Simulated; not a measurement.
# AgI: the cost of one run

Program: an electronic-structure code. Level of theory: DFT PBE, scalar-relativistic, plane waves, PAW, unless a step names another level. These are calculated values, not measurements.

1 further run of the same task is left out (set aside as unsound or not needed).

### Step 1. The system as given

The structure is cubic, space group Pa-3 (No. 205). The conventional cell has a = 8.063 Å, b = 8.063 Å, c = 8.063 Å, α = 90.00°, β = 90.00°, γ = 90.00°. Around Ag (site symmetry 3) lie 4 I at 2.89 to 2.90 Å. Around I (site symmetry 3) lie 4 Ag at 2.89 to 2.90 Å.

Coordinates:

```xyz
16
Lattice="8.0626 0.0000 0.0000 0.0000 8.0626 0.0000 0.0000 0.0000 8.0626" Properties=species:S:1:pos:R:3 pbc="T T T"
Ag    6.8898    6.8898    6.8898
Ag    5.2041    1.1728    2.8585
Ag    2.8585    5.2041    1.1728
Ag    1.1728    2.8585    5.2041
Ag    2.8585    6.8898    5.2041
Ag    5.2041    2.8585    6.8898
Ag    6.8898    5.2041    2.8585
Ag    1.1728    1.1728    1.1728
I     5.2131    5.2131    5.2131
I     2.8495    2.8495    2.8495
I     1.1818    5.2131    6.8808
I     6.8808    1.1818    5.2131
I     5.2131    6.8808    1.1818
I     6.8808    2.8495    1.1818
I     1.1818    6.8808    2.8495
I     2.8495    1.1818    6.8808
```

It is the end of an earlier relaxation with the same method, from a generated guess; it needn't be the stable form of this composition. At a tolerance of 0.02 Å it has space group Pa-3 (No. 205); it has 32.76 Å³/atom, an uncorrected energy of -0.22 eV/atom over the elements.

### Step 2. Electronic structure at the relaxed geometry

input.yaml reads:

```yaml
crystal:
  lattice:
    - [8.0626246575, 0.0, 0.0]
    - [0.0, 8.0626246575, 0.0]
    - [0.0, 0.0, 8.0626246575]
  atoms:
    - { symbol: Ag, position: [0.8545381281, 0.8545381281, 0.8545381281] }
    - { symbol: Ag, position: [0.6454618719, 0.1454618719, 0.3545381281] }
    - { symbol: Ag, position: [0.3545381281, 0.6454618719, 0.1454618719] }
    - { symbol: Ag, position: [0.1454618719, 0.3545381281, 0.6454618719] }
    - { symbol: Ag, position: [0.3545381281, 0.8545381281, 0.6454618719] }
    - { symbol: Ag, position: [0.6454618719, 0.3545381281, 0.8545381281] }
    - { symbol: Ag, position: [0.8545381281, 0.6454618719, 0.3545381281] }
    - { symbol: Ag, position: [0.1454618719, 0.1454618719, 0.1454618719] }
    - { symbol: I, position: [0.6465762903, 0.6465762903, 0.6465762903] }
    - { symbol: I, position: [0.3534237097, 0.3534237097, 0.3534237097] }
    - { symbol: I, position: [0.1465762903, 0.6465762903, 0.8534237097] }
    - { symbol: I, position: [0.8534237097, 0.1465762903, 0.6465762903] }
    - { symbol: I, position: [0.6465762903, 0.8534237097, 0.1465762903] }
    - { symbol: I, position: [0.8534237097, 0.3534237097, 0.1465762903] }
    - { symbol: I, position: [0.1465762903, 0.8534237097, 0.3534237097] }
    - { symbol: I, position: [0.3534237097, 0.1465762903, 0.8534237097] }
basis:
  ecutwfc: 420
kpoints:
  mp_grid: { grid: [4, 4, 4] }
  band_path:
    path:
      - [[0.0, 0.0, 0.0], [0.0, 0.5, 0.0], [0.5, 0.5, 0.0], [0.0, 0.0, 0.0], [0.5, 0.5, 0.5], [0.0, 0.5, 0.0]]
      - [[0.5, 0.5, 0.5], [0.5, 0.5, 0.0], [0.5, 0.0, 0.0]]
    npoints: 10
hamiltonian:
  xc: pbe
scf:
  occupations: { method: gaussian, width: 0.02 }
  n_extra_bands: 40
output:
  forces: true
  stress: true
  eigenvalues: true
  populations: true
  dos: { projected: true, de: 0.02, nscf_kmesh: { grid: [6, 6, 6] } }
  bader: false
  write_density: true
  write_potential: true
  elf: true
  volumetric_format: npy
```

Started as:

```console
dft run input.yaml --threads 1 --pin off --max-ram 2560MiB --backend cpu --events-out ev --progress --plain --runs-dir out
```

What time and memory should one allow on 1 thread of Arm Neoverse V1, shared host?

About 9.2 min, with a peak of 1.8 GiB.
